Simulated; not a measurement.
# PF2: one candidate of a structure search, part 2 of 3

Aim: relax a trial structure of PF2 and see where it ends.

DFT PBE+D3(BJ), scalar-relativistic, plane waves, PAW.

**4. Coarse relaxation**

Contents of input.yaml:

```yaml
crystal:
  lattice:
    - [0.0, 2.80837694, 2.80837694]
    - [2.80837694, 0.0, 2.80837694]
    - [2.80837694, 2.80837694, 0.0]
  atoms:
    - { symbol: P, position: [0.0, 0.0, 0.0] }
    - { symbol: F, position: [0.25, 0.25, 0.25] }
    - { symbol: F, position: [0.75, 0.75, 0.75] }
basis:
  ecutwfc: 420
kpoints:
  mp_grid: { grid: [6, 6, 6] }
hamiltonian:
  xc: pbe
  dispersion: d3bj
scf:
  occupations: { method: gaussian, width: 0.1 }
  lower_state_search: "off"
output:
  forces: true
  stress: true
  eigenvalues: true
relax:
  adjacent_minimum: "off"
  f_tol: 0.04
  max_steps: 70
  cell: { stress_tol: 0.4 }
```

The run is started by

```console
$ dft run input.yaml --threads 1 --pin off --max-ram 2560MiB --backend cpu --events-out ev --progress --plain --runs-dir out
```

The log of the run:

```text
Warning: RAYON_NUM_THREADS=1 ignored (pool sized by the plan → 1); use --threads N
Engine: dft, x86_64-unknown-linux-gnu
Pseudopotentials: kind: paw
Pseudopotential: P, paw, valence charge 5, recommended cutoff 420 eV (normal), P.paw
Pseudopotential: F, paw, valence charge 7, recommended cutoff 420 eV (normal), F.paw
Functional definition: PBE
  parameter kappa = 0.804
  parameter beta = 0.06672455060314922
  exchange = pbe_x(kappa = kappa, mu = beta*pi^2/3)
  correlation = pbe_c(beta = beta)
Crystal: 3 atoms, lattice volume = 44.299 Å³
Basis set: ecut = 420 eV, 893 PW (Γ), exchange–correlation on 54×54×54 points (8 copies of the dense FFT grid, shifted against one another)
Bands: 14, of which v1, the nominal top of the filled ones, is band 10 counted from 1 (9 counted from 0)
Symmetry: 48 space group operations
Space group: Fm-3m (ITA 225), of the structure as read, at distance tolerance 3.5e-5 Å
k-points: 16 of 216
Non-local potential: P, projectors of the file, l = 0: 2, l = 1: 2, l = 2: 2
Non-local potential: F, projectors of the file, l = 0: 2, l = 1: 2, l = 2: 1
PAW form: soft (Blöchl's): semilocal exchange-correlation on the pseudo side does not see the compensation charge
PAW one-centre angular grid: P, 110 points (default); XC on 64 Gauss nodes
PAW one-centre angular grid: F, 110 points (default); XC on 64 Gauss nodes
Initial density: superposition of atomic densities (neutral atoms: chi_scale 0, normalization atom), corrected by the library's trained network
Initial wavefunctions: pseudopotential atomic-orbital guess
Functional: x = pbe(κ = 0.804, μ = 0.2195149727645171), c = pbe(β = 0.06672455060314922)
SCF iter   1: F=—  HF=-2368.992414 eV  |F-HF|=—  |Δ(HF+E_count)|=         —  Δρ=3.28e-3  dr2=6.89e-3  ethr=1.77e-3  ⟨swp⟩=6.2  Hψ=1299  notcnv=0
preconditioner: auto → LDOS  [metal: Δε(μ)=0.078 eV  Ē_g=13.918 eV  σ=0.100 eV  W_gap=0.40  n_scr=14 (ndim 8)  ℏωp=24.3 eV  f_vac=0.075  D(μ)=1.06/eV (n_scr^D=8)  β→1.0]
SCF iter   2: F=—  HF=-2368.992369 eV  |F-HF|=—  |Δ(HF+E_count)|=   4.54e-5  Δρ=1.53e-3  dr2=6.56e-4  ethr=3.62e-5  ⟨swp⟩=2.2  Hψ=527  notcnv=0
SCF iter   3: F=—  HF=-2368.992354 eV  |F-HF|=—  |Δ(HF+E_count)|=   1.47e-5  Δρ=9.63e-4  dr2=2.48e-4  ethr=3.45e-6  ⟨swp⟩=2.0  Hψ=372  notcnv=0
SCF iter   4: F=—  HF=-2368.992315 eV  |F-HF|=—  |Δ(HF+E_count)|=   3.93e-5  Δρ=2.77e-4  dr2=2.69e-5  ethr=1.30e-6  ⟨swp⟩=2.2  Hψ=326  notcnv=0
SCF iter   5: F=—  HF=-2368.992297 eV  |F-HF|=—  |Δ(HF+E_count)|=   1.82e-5  Δρ=6.33e-5  dr2=1.28e-6  ethr=1.42e-7  ⟨swp⟩=2.1  Hψ=347  notcnv=0
SCF iter   6: F=-2368.992296 eV  HF=-2368.992296 eV  |F-HF|=4.36e-9  |Δ(HF+E_count)|=   1.59e-7  Δρ=4.37e-6  dr2=6.59e-9  ethr=5.26e-10  ⟨swp⟩=5.1  Hψ=1289  notcnv=0
WARN: dispersion: an atom stands within reach of a switch of its C6 between two reference coordination numbers of its element: through that C6 alone, e_disp changes by 0.025 eV or more while the distances to its neighbours run over a stretch of 0.05 Å that contains this geometry (sites counted from 0 in the run's list of atoms or, in a supercell that it derives, in that cell's: here a list of 3) — site 0 (P): coordination number 2.789 (about 2.21 to 3.37 with every neighbour 0.05 Å farther or nearer), switch near 2.498 between the references 2.986 (weight 0.91) and 2.010 (weight 0.09), e_disp changing by some 0.03 eV. This is how the published method behaves, and the energy and the forces stay consistent. Where you compare this geometry's total energy with another's, compare their components.e_disp too, and, where the geometries are yours to choose, keep both on one side of the switch, which a site's coordination number tells: a relaxation that ends in reach of it can search the other side under relax.adjacent_minimum: search, except where no move that the cell, the constraints and the symmetry allow carries the atom there
SCF 1 converged in 6 iterations: F = -2368.992296 eV  dr2 = 6.59e-9
relax step   1: F+E_penalty+E_count = -2368.99229645 eV  Δ(F+E_penalty+E_count) = +0.000e0 eV  max|allowed force component| = 5.397e-18 eV/Å  Δτ_max = 0.0000 Å  P = -9.828 GPa  Ω = 44.299 Å³  (6 SCF iters, dr2 threshold 1.00e-7 eV, accepted)
Crystal: 3 atoms, lattice volume = 38.747 Å³
Basis set: ecut = 420 eV, 749 PW (Γ), exchange–correlation on 54×54×54 points (8 copies of the dense FFT grid, shifted against one another)
Initial density: handed on by an earlier stage of this run
Initial wavefunctions: those handed on with the density
iter 1 solved again at ethr=1.04e-4 eV; its pass at ethr=3.10e-3 eV (dr2=1.99e-2 eV) is discarded
SCF iter   1: F=—  HF=-2369.227622 eV  |F-HF|=—  |Δ(HF+E_count)|=         —  Δρ=5.96e-3  dr2=2.03e-2  ethr=1.04e-4  ⟨swp⟩=1.8  Hψ=1568  notcnv=0
preconditioner: auto → LDOS  [metal: Δε(μ)=0.051 eV  Ē_g=14.685 eV  σ=0.100 eV  W_gap=0.28  n_scr=14 (ndim 8)  ℏωp=26.0 eV  f_vac=0.048  D(μ)=1.23/eV (n_scr^D=14)  β→1.0]
SCF iter   2: F=—  HF=-2369.220414 eV  |F-HF|=—  |Δ(HF+E_count)|=   7.21e-3  Δρ=1.92e-3  dr2=1.48e-3  ethr=1.04e-4  ⟨swp⟩=2.2  Hψ=347  notcnv=0
SCF iter   3: F=—  HF=-2369.220653 eV  |F-HF|=—  |Δ(HF+E_count)|=   2.38e-4  Δρ=8.18e-4  dr2=1.58e-4  ethr=7.80e-6  ⟨swp⟩=2.8  Hψ=353  notcnv=0
SCF iter   4: F=—  HF=-2369.220617 eV  |F-HF|=—  |Δ(HF+E_count)|=   3.59e-5  Δρ=2.82e-4  dr2=1.97e-5  ethr=8.33e-7  ⟨swp⟩=2.0  Hψ=378  notcnv=0
SCF iter   5: F=-2369.220623 eV  HF=-2369.220622 eV  |F-HF|=4.61e-7  |Δ(HF+E_count)|=   5.51e-6  Δρ=1.67e-5  dr2=1.50e-7  ethr=1.58e-9  ⟨swp⟩=6.2  Hψ=1362  notcnv=0
SCF 2 converged in 5 iterations: F = -2369.220623 eV  dr2 = 1.50e-7
relax step   2: F+E_penalty+E_count = -2369.22062280 eV  Δ(F+E_penalty+E_count) = -2.283e-1 eV  max|allowed force component| = 1.619e-17 eV/Å  Δτ_max = 0.0000 Å  P = -0.457 GPa  Ω = 38.747 Å³  energy of the carried Pulay correction = +2.075e-2 eV  (5 SCF iters, dr2 threshold 3.00e-7 eV, accepted)
Crystal: 3 atoms, lattice volume = 38.512 Å³
iter 1 solved again at ethr=2.56e-7 eV; its pass at ethr=3.10e-3 eV (dr2=4.85e-5 eV) is discarded
SCF iter   1: F=—  HF=-2369.221819 eV  |F-HF|=—  |Δ(HF+E_count)|=         —  Δρ=3.00e-4  dr2=5.30e-5  ethr=2.56e-7  ⟨swp⟩=3.0  Hψ=1423  notcnv=0
preconditioner: auto → LDOS  [metal: Δε(μ)=0.054 eV  Ē_g=14.791 eV  σ=0.100 eV  W_gap=0.30  n_scr=14 (ndim 8)  ℏωp=26.1 eV  f_vac=0.056  D(μ)=1.23/eV (n_scr^D=14)  β→1.0]
SCF iter   2: F=—  HF=-2369.221793 eV  |F-HF|=—  |Δ(HF+E_count)|=   2.55e-5  Δρ=1.14e-4  dr2=4.97e-6  ethr=2.56e-7  ⟨swp⟩=2.5  Hψ=345  notcnv=0
SCF iter   3: F=—  HF=-2369.221794 eV  |F-HF|=—  |Δ(HF+E_count)|=   1.04e-6  Δρ=6.11e-5  dr2=7.91e-7  ethr=2.62e-8  ⟨swp⟩=2.7  Hψ=381  notcnv=0
SCF iter   4: F=-2369.221794 eV  HF=-2369.221794 eV  |F-HF|=2.13e-8  |Δ(HF+E_count)|=   1.95e-7  Δρ=1.15e-5  dr2=3.84e-8  ethr=1.58e-9  ⟨swp⟩=6.8  Hψ=1095  notcnv=0
SCF 3 converged in 4 iterations: F = -2369.221794 eV  dr2 = 3.84e-8
relax step   3: F+E_penalty+E_count = -2369.22179393 eV  Δ(F+E_penalty+E_count) = -1.171e-3 eV  max|allowed force component| = 1.388e-17 eV/Å  Δτ_max = 0.0000 Å  P = +0.148 GPa  Ω = 38.512 Å³  energy of the carried Pulay correction = +2.169e-2 eV  (4 SCF iters, dr2 threshold 3.00e-7 eV, accepted)
Initial wavefunctions: pseudopotential atomic-orbital guess (no wavefunctions were taken with the density)
iter 1 solved again at ethr=2.10e-7 eV; its pass at ethr=3.10e-3 eV (dr2=3.99e-5 eV) is discarded
SCF iter   1: F=—  HF=-2369.212714 eV  |F-HF|=—  |Δ(HF+E_count)|=         —  Δρ=8.81e-4  dr2=4.22e-5  ethr=2.10e-7  ⟨swp⟩=4.0  Hψ=1973  notcnv=0
preconditioner: auto → LDOS  [metal: Δε(μ)=0.054 eV  Ē_g=14.794 eV  σ=0.100 eV  W_gap=0.30  n_scr=14 (ndim 8)  ℏωp=26.1 eV  f_vac=0.056  D(μ)=1.22/eV (n_scr^D=14)  β→1.0]
SCF iter   2: F=—  HF=-2369.212750 eV  |F-HF|=—  |Δ(HF+E_count)|=   3.60e-5  Δρ=4.10e-4  dr2=3.20e-5  ethr=2.10e-7  ⟨swp⟩=2.0  Hψ=377  notcnv=0
SCF iter   3: F=—  HF=-2369.212741 eV  |F-HF|=—  |Δ(HF+E_count)|=   9.16e-6  Δρ=4.08e-5  dr2=1.35e-7  ethr=1.69e-7  ⟨swp⟩=2.2  Hψ=334  notcnv=0
SCF iter   4: F=—  HF=-2369.212742 eV  |F-HF|=—  |Δ(HF+E_count)|=   1.24e-6  Δρ=2.46e-6  dr2=1.51e-9  ethr=1.01e-11  ⟨swp⟩=5.4  Hψ=1298  notcnv=0
SCF iter   5: F=-2369.212742 eV  HF=-2369.212742 eV  |F-HF|=5.73e-11  |Δ(HF+E_count)|=   1.92e-9  Δρ=2.62e-7  dr2=2.04e-11  ethr=7.93e-12  ⟨swp⟩=2.9  Hψ=798  notcnv=0
SCF 4 converged in 5 iterations: F = -2369.212742 eV  dr2 = 2.04e-11
relax step   4: F+E_penalty+E_count = -2369.21274188 eV  Δ(F+E_penalty+E_count) = +9.052e-3 eV  max|allowed force component| = 1.638e-17 eV/Å  Δτ_max = 0.0000 Å  P = -0.452 GPa  Ω = 38.512 Å³  stress off target by 4.52e-1 GPa  SCF on the basis re-selected at this cell (its energy is not comparable with the rows above)  (5 SCF iters)
basis re-selected at this cell: Δ(F+E_penalty+E_count) = +9.052e-3 eV, ΔP = -0.600 GPa vs the last step (what re-selecting the basis moved, of the pressure what is left beyond the Pulay correction that the steps carried, after the strain that the cell walked since its last selection, with what the two solves' SCF thresholds leave and, on support functions, any second-order correction that the steps lacked; it is no measure of the basis error at this ecutwfc). This SCF's stress stands 4.52e-1 GPa from its target on what of the cell is left free (relax.cell.stress_tol is 4.00e-1 GPa) and its largest allowed force component is 1.64e-17 eV/Å (relax.f_tol is 4.00e-2 eV/Å): not within both, so this SCF does not close the relaxation
Crystal: 3 atoms, lattice volume = 38.337 Å³
Basis set: ecut = 420 eV, 725 PW (Γ), exchange–correlation on 54×54×54 points (8 copies of the dense FFT grid, shifted against one another)
iter 1 solved again at ethr=1.44e-7 eV; its pass at ethr=3.10e-3 eV (dr2=2.73e-5 eV) is discarded
SCF iter   1: F=—  HF=-2369.213693 eV  |F-HF|=—  |Δ(HF+E_count)|=         —  Δρ=2.40e-4  dr2=2.97e-5  ethr=1.44e-7  ⟨swp⟩=2.9  Hψ=1404  notcnv=0
preconditioner: auto → LDOS  [metal: Δε(μ)=0.053 eV  Ē_g=14.824 eV  σ=0.100 eV  W_gap=0.29  n_scr=14 (ndim 8)  ℏωp=26.1 eV  f_vac=0.056  D(μ)=1.24/eV (n_scr^D=14)  β→1.0]
SCF iter   2: F=—  HF=-2369.213676 eV  |F-HF|=—  |Δ(HF+E_count)|=   1.69e-5  Δρ=9.97e-5  dr2=3.21e-6  ethr=1.44e-7  ⟨swp⟩=2.5  Hψ=346  notcnv=0
SCF iter   3: F=—  HF=-2369.213677 eV  |F-HF|=—  |Δ(HF+E_count)|=   4.18e-7  Δρ=5.84e-5  dr2=6.95e-7  ethr=1.69e-8  ⟨swp⟩=2.5  Hψ=383  notcnv=0
SCF iter   4: F=-2369.213677 eV  HF=-2369.213677 eV  |F-HF|=1.97e-8  |Δ(HF+E_count)|=   2.01e-7  Δρ=7.69e-6  dr2=2.09e-8  ethr=1.58e-9  ⟨swp⟩=6.2  Hψ=1051  notcnv=0
SCF 5 converged in 4 iterations: F = -2369.213677 eV  dr2 = 2.09e-8
relax step   5: F+E_penalty+E_count = -2369.21367673 eV  Δ(F+E_penalty+E_count) = -9.348e-4 eV  max|allowed force component| = 1.927e-17 eV/Å  Δτ_max = 0.0000 Å  P = +0.029 GPa  Ω = 38.337 Å³  energy of the carried Pulay correction = +7.031e-4 eV  (4 SCF iters, dr2 threshold 3.00e-7 eV, accepted)
iter 1 solved again at ethr=2.96e-8 eV; its pass at ethr=3.10e-3 eV (dr2=5.62e-6 eV) is discarded
SCF iter   1: F=—  HF=-2369.212983 eV  |F-HF|=—  |Δ(HF+E_count)|=         —  Δρ=5.43e-5  dr2=2.01e-7  ethr=2.96e-8  ⟨swp⟩=4.3  Hψ=2075  notcnv=0
preconditioner: auto → LDOS  [metal: Δε(μ)=0.053 eV  Ē_g=14.826 eV  σ=0.100 eV  W_gap=0.29  n_scr=14 (ndim 8)  ℏωp=26.1 eV  f_vac=0.056  D(μ)=1.24/eV (n_scr^D=14)  β→1.0]
SCF iter   2: F=—  HF=-2369.212980 eV  |F-HF|=—  |Δ(HF+E_count)|=   3.65e-6  Δρ=2.59e-5  dr2=1.30e-7  ethr=1.06e-9  ⟨swp⟩=2.0  Hψ=377  notcnv=0
SCF iter   3: F=-2369.212980 eV  HF=-2369.212980 eV  |F-HF|=1.40e-9  |Δ(HF+E_count)|=   3.65e-8  Δρ=2.94e-6  dr2=1.72e-9  ethr=1.01e-11  ⟨swp⟩=5.8  Hψ=1249  notcnv=0
SCF 6 converged in 3 iterations: F = -2369.212980 eV  dr2 = 1.72e-9
relax step   6: F+E_penalty+E_count = -2369.21297963 eV  Δ(F+E_penalty+E_count) = +6.971e-4 eV  max|allowed force component| = 1.561e-17 eV/Å  Δτ_max = 0.0000 Å  P = +0.001 GPa  Ω = 38.337 Å³  stress off target by 5.41e-4 GPa  SCF on the basis re-selected at this cell (its energy is not comparable with the rows above)  (3 SCF iters)
basis re-selected at this cell: Δ(F+E_penalty+E_count) = +6.971e-4 eV, ΔP = -0.029 GPa vs the last step (what re-selecting the basis moved, of the pressure what is left beyond the Pulay correction that the steps carried, after the strain that the cell walked since its last selection, with what the two solves' SCF thresholds leave and, on support functions, any second-order correction that the steps lacked; it is no measure of the basis error at this ecutwfc). This SCF's stress stands 5.41e-4 GPa from its target on what of the cell is left free (relax.cell.stress_tol is 4.00e-1 GPa) and its largest allowed force component is 1.56e-17 eV/Å (relax.f_tol is 4.00e-2 eV/Å): within both
SCF converged after 3 iterations
Free energy (F): -2369.212980 eV
Harris-Foulkes:  -2369.212980 eV  (|F-HF|=1.40e-9)
Internal energy: -2369.206790 eV  (E = F + TS)
E sigma→0 (E₀):  -2369.209885 eV
Entropy (-TS):   -0.006190 eV (-2.063 meV/atom)
Fermi energy:    6.600171 eV
--- Per-component energies (eV) ---
  E_band       = -70.803838
  E_kinetic    = 474.216556
  E_local      = -1241.402806  (includes V_loc(G=0)·N_el)
  E_nonlocal   = 180.154810
  E_hartree    = 456.901051
  E_xc         = -216.864221
  E_vxc        = -259.928935  (∫ρ·V_xc dr)
  E_paw        = -968.576084  (= ΣΔE_a)
  E_vpaw       = -137.650042  (= ΣTr[D̂ρ^β])
  E_aug_tail   = 0.004019  (compensation charges beyond the density's cutoff)
  E_ewald      = -1053.239426
  E_disp       = -0.400688  (pairwise vdW)
  E_smearing   = -0.006190  (= −TS)
  E_closure    = 0.000000  (closes the sum)
  Σ components = -2369.212980   (vs F -2369.212980, Δ=0.00e0)
--- Forces (eV/Å), atoms counted from 1 ---
  atom   1  P     -0.00000000     0.00000000    -0.00000000
  atom   2  F     -0.00000000     0.00000000    -0.00000000
  atom   3  F      0.00000000    -0.00000000     0.00000000
  max |Σ_I F_I| component: 1.73e-17 eV/Å
--- Stress (GPa, compression-positive) ---
        0.000541       0.000000       0.000000
        0.000000       0.000541      -0.000000
        0.000000      -0.000000       0.000541
  P = ⅓ Tr σ = 0.0005 GPa (0.005 kbar)
--- Band table (eV; the first three rows and the last of 16) ---
  k-point 0: bands = ["-18.8036", "-17.5280", "-3.1354", "-0.2737", "-0.2737", "-0.2737", "0.8064", "0.8064", "0.8064", "6.7169", "6.7169", "6.7169", "14.7636", "16.3042"]
  k-point 1: bands = ["-18.7018", "-17.5968", "-3.6287", "-0.4719", "-0.3032", "-0.3032", "0.6955", "0.6955", "1.5269", "6.6368", "6.9684", "6.9684", "15.5081", "16.2608"]
  k-point 2: bands = ["-18.4347", "-17.7961", "-4.4136", "-0.6232", "-0.3336", "-0.3336", "0.4552", "0.4552", "2.4136", "6.8330", "7.4879", "7.4879", "16.2252", "16.2252"]
  k-point 15: bands = ["-18.1522", "-17.9538", "-5.3993", "-1.8431", "-1.0045", "0.4187", "1.4725", "1.6472", "2.3217", "6.4374", "7.8614", "8.4522", "12.8370", "17.4643"]
--- Relaxed structure (4 steps of the walk, 4 accepted, 2 SCFs on fresh bases) ---
  F+E_penalty+E_count = -2369.21297963 eV   max|allowed force component| = 1.561e-17 eV/Å   (the final SCF, on the basis selected at the relaxed cell)
  cell:  # Å, volume = 38.3367 Å³
    - [-1.8534415769657706e-33, 2.676258550453448, 2.676258550453448]
    - [2.676258550453448, -1.8343339318424123e-33, 2.676258550453448]
    - [2.676258550453448, 2.676258550453448, 1.2037816427715833e-33]
  atoms:
    - { symbol: P, position: [5.291656216365651e-34, -2.5517342113482892e-34, -7.38255728963859e-34] }
    - { symbol: F, position: [0.25, 0.25, 0.25] }
    - { symbol: F, position: [0.7499999999999999, 0.7499999999999999, 0.7499999999999999] }
```

Run time: 5.6 s. Hardware: 1 thread of Intel Xeon at 2.70GHz, shared host; peak memory 0.31 GiB.

The steps of the relaxation:

```
step  E - E(step 1) (eV/cell)  largest force component (eV/Å)  pressure (GPa)  volume (Å³)
   1                   0.0000                          0.0000           -9.83        44.30
   2                  -0.2283                          0.0000           -0.46        38.75
   3                  -0.2295                          0.0000            0.15        38.51
   4                  -0.2204                          0.0000           -0.45        38.51
   5                  -0.2214                          0.0000            0.03        38.34
   6                  -0.2207                          0.0000            0.00        38.34
```

Step 1 is the start. Steps 4, 6 each repeat the geometry before them on a plane-wave basis chosen anew, so the energy can jump there without any move.

Lengths and angles in the start's conventional setting:

|  | before | after | change |
| --- | --- | --- | --- |
| a (Å) | 5.617 | 5.353 | -4.7 % |
| b (Å) | 5.617 | 5.353 | -4.7 % |
| c (Å) | 5.617 | 5.353 | -4.7 % |
| volume (Å³/atom) | 14.77 | 12.78 | -13.5 % |
| shortest distance (Å) | 2.432 | 2.318 | -4.7 % |
| space group (0.01 Å) | Fm-3m | Fm-3m | same |

The run keeps the 48 symmetry operations of the start, so it could not have lowered the symmetry.

(Continued in part 3 of 3.)
